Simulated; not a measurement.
# GeF2 (SMILES [F][Ge][F]) at 4 levels

We compute a comparison of 4 runs (UB3LYP/STO-3G, UMP2/STO-3G, CCSD/STO-3G, UCCSD(T)/STO-3G) of GeF2. 

The results are computed with an electronic-structure code.

50 further runs of the same task are left out: 17 that didn't finish, 33 set aside as unsound or not needed.

## 1. Starting point

GeF2: 3 atoms, total charge 0, spin state singlet. SMILES: `[F][Ge][F]`. The F3–Ge1 distance was set to 2.697 Å, away from the relaxed value. At this shape a bond of the SMILES string is far longer than usual.

Bond lengths: Ge1–F2 1.800 Å. A long bond or contact: Ge1–F3 2.697 Å.

## 2. A single-point energy at UB3LYP/STO-3G (run 1)

The input, run.yaml:

```yaml
crystal:
  periodic: [false, false, false]
  atoms:
    - {symbol: Ge, position_ang: [0.669398, -0.025215, -1.417099]}
    - {symbol: F, position_ang: [1.985708, -0.036045, -0.189619]}
    - {symbol: F, position_ang: [-1.325320, 0.026670, 0.397200]}
basis:
  gaussian: {orbitals: STO-3G}
magnetization: {spin_polarized: true}
hamiltonian: {xc: {name: B3LYP}}
accuracy: high
```

Run with:

```console
$ dft run run.yaml --threads 1 --pin off --max-ram 2610MiB --events-out events.jsonl --progress --plain --runs-dir runs
```

The log of the run:

```text
Warning: RAYON_NUM_THREADS=1 ignored (pool sized by the plan → 1); use --threads N
Functional definition: B3LYP
  name "B3LYP"
  parameter a0 = 0.2
  parameter ax = 0.72
  parameter ac = 0.81
  exchange = (1 - a0 - ax)*slater_x + ax*b88_x + a0*exact_x
  correlation = (1 - ac)*vwn_rpa_c + ac*lyp_c
387 factors; integrals over basis functions are off by at most 3.5e-8 eV
mean field evaluation 1: about -61177.6254 eV, gradient 6.5e1 eV
mean field evaluation 2: about -60885.9595 eV, gradient 3.7e1 eV
mean field evaluation 4: about -61193.2014 eV, gradient 4.0e1 eV
mean field evaluation 8: about -61193.1916 eV, gradient 4.0e1 eV
mean field evaluation 16: about -61215.1917 eV, gradient 7.9e-4 eV
mean field evaluation 32: about -61215.3843 eV, gradient 1.8e-3 eV
mean field evaluation 64: about -61215.2928 eV, gradient 1.3e0 eV
mean field -61215.38425622 eV, -2249.6238781383 hartree, gradient 5.8e-8 eV, S^2 0.483439; 8 other end points of the search recorded, 0 dependent functions left out
reference -61215.38427775 eV, -2249.6238789296 hartree; 25, 25 occupied and 3, 3 virtual orbitals, 387 factors
Total energy: -61215.38427775 eV, -2249.6238789296 hartree
```

It took 7.5 s on 1 thread of Arm Neoverse V1, shared host; peak memory 0.14 GiB.

## 3. The energy at UMP2/STO-3G (run 2)

The input, in.yaml:

```yaml
crystal:
  periodic: [false, false, false]
  atoms:
    - symbol: Ge
      position_ang: [0.669398, -0.025215, -1.417099]
    - symbol: F
      position_ang: [1.985708, -0.036045, -0.189619]
    - symbol: F
      position_ang: [-1.325320, 0.026670, 0.397200]
basis:
  gaussian:
    orbitals: STO-3G
magnetization:
  spin_polarized: true
correlation:
  method: mp2
  frozen_orbitals: {F: 1, Ge: 9}
accuracy: high
```

Run with:

```console
$ dft run in.yaml --threads 1 --pin off --max-ram 2610MiB --events-out events.jsonl --progress --plain --runs-dir runs
```

The log of the run:

```text
Warning: RAYON_NUM_THREADS=1 ignored (pool sized by the plan → 1); use --threads N
Functional definition: HF
  name "HF"
  exchange = exact_x
  correlation = 0
387 factors; integrals over basis functions are off by at most 3.5e-8 eV
mean field evaluation 1: about -61153.2671 eV, gradient 1.6e1 eV
mean field evaluation 2: about -61153.3208 eV, gradient 1.6e1 eV
mean field evaluation 4: about -61158.9028 eV, gradient 9.3e0 eV
mean field evaluation 8: about -61160.1831 eV, gradient 2.1e-1 eV
mean field evaluation 16: about -61160.1714 eV, gradient 8.1e-9 eV
mean field evaluation 32: about -61160.9351 eV, gradient 5.3e0 eV
mean field evaluation 64: about -61163.1693 eV, gradient 2.2e-7 eV
mean field evaluation 96: about -61163.1693 eV, gradient 4.3e-3 eV
mean field evaluation 128: about -61163.1676 eV, gradient 1.2e-1 eV
mean field evaluation 160: about -61162.7251 eV, gradient 5.3e0 eV
mean field evaluation 192: about -61153.2664 eV, gradient 1.6e1 eV
mean field -61163.21597229 eV, -2247.7067290648 hartree, gradient 6.6e-9 eV, S^2 0.923668; 18 other end points of the search recorded, 0 dependent functions left out
11 core orbitals not correlated: weight in the atoms' cores, before any rotation towards them, 1.000 or more for the frozen orbitals, at most 0.000 for the correlated occupied ones
reference -61163.21597229 eV, -2247.7067290648 hartree; 14, 14 occupied and 3, 3 virtual orbitals, 387 factors
second order -1.25149169 eV of doubles, -0.00000000 eV of singles
Total energy: -61164.46746398 eV, -2247.7527205363 hartree
```

Run time: 2.2 s. Hardware: 1 thread of Arm Neoverse V1, shared host.

Run 3 isn't shown in full; the table further down has it.

## 4. The energy at UCCSD(T)/STO-3G (run 4)

The input, job.yaml:

```yaml
crystal:
  periodic: [false, false, false]
  atoms:
    - symbol: Ge
      position_ang: [0.669398, -0.025215, -1.417099]
    - symbol: F
      position_ang: [1.985708, -0.036045, -0.189619]
    - symbol: F
      position_ang: [-1.325320, 0.026670, 0.397200]
basis:
  gaussian: {orbitals: STO-3G}
magnetization: {spin_polarized: true, initial_magnetization: 0}
correlation: {method: ccsd_t, frozen_orbitals: {F: 1, Ge: 9}}
accuracy: high
scf: {omitted_lower_state_checks: [cluster_reference, increment]}
```

Run with:

```console
$ dft run job.yaml --threads 1 --pin off --max-ram 2610MiB --events-out events.jsonl --progress --plain --runs-dir runs
```

The log of the run:

```text
Warning: RAYON_NUM_THREADS=1 ignored (pool sized by the plan → 1); use --threads N
[... 18 lines left out ...]
11 core orbitals not correlated: weight in the atoms' cores, before any rotation towards them, 1.000 or more for the frozen orbitals, at most 0.000 for the correlated occupied ones
[... 77 lines left out ...]
WARN: these amplitudes may be one of several solutions (largest doubles amplitude 0.59, level shift 0.00 eV)
Total energy: -61165.37478317 eV, -2247.7860639015 hartree
Checks for a lower state left out: cluster_reference, increment
```

Run time: 3.3 s. Hardware: 1 thread of Arm Neoverse V1, shared host.

## 5. Overview of the runs

| run | level | frozen core orbitals | energy (Eh) | ⟨S²⟩ | wall time |
| --- | --- | --- | --- | --- | --- |
| 1 | UB3LYP/STO-3G | – | -2249.623879 | 0.483 | 7.5 s |
| 2 | UMP2/STO-3G | 11 | -2247.752721 | 0.924 | 2.2 s |
| 3 | CCSD/STO-3G | 11 | -2247.776151 | – | 0.54 s |
| 4 | UCCSD(T)/STO-3G | 11 | -2247.786064 | 0.924 | 3.3 s |

## 6. Outcome

```
                                           quantity           value
                                run 4: total energy  -2247.78606 Eh
run 4: correlation energy (11 core orbitals frozen)       -79.3 mEh
                              run 4: (T) correction       -9.27 mEh
           run 4: ⟨S²⟩ of the reference determinant           0.924
                               run 4: T1 diagnostic           0.044
```

In words: In run 3 the T1 diagnostic is large, so a single reference may not serve. In run 3 the log says that unrestricted orbitals would lower the reference, so the values rest on an unstable closed-shell determinant (other closed-shell runs at this shape may share the fault). In runs 1, 2, 3, 4 the basis is minimal, so the values are rough. Spin contamination of the reference: run 2 ⟨S²⟩ = 0.92, run 4 ⟨S²⟩ = 0.92, run 1 ⟨S²⟩ = 0.48. Where it is this large, the reference is a mixture of spin states, and values that rest on it are in doubt. All runs together took 14 s, the longest 7.5 s.
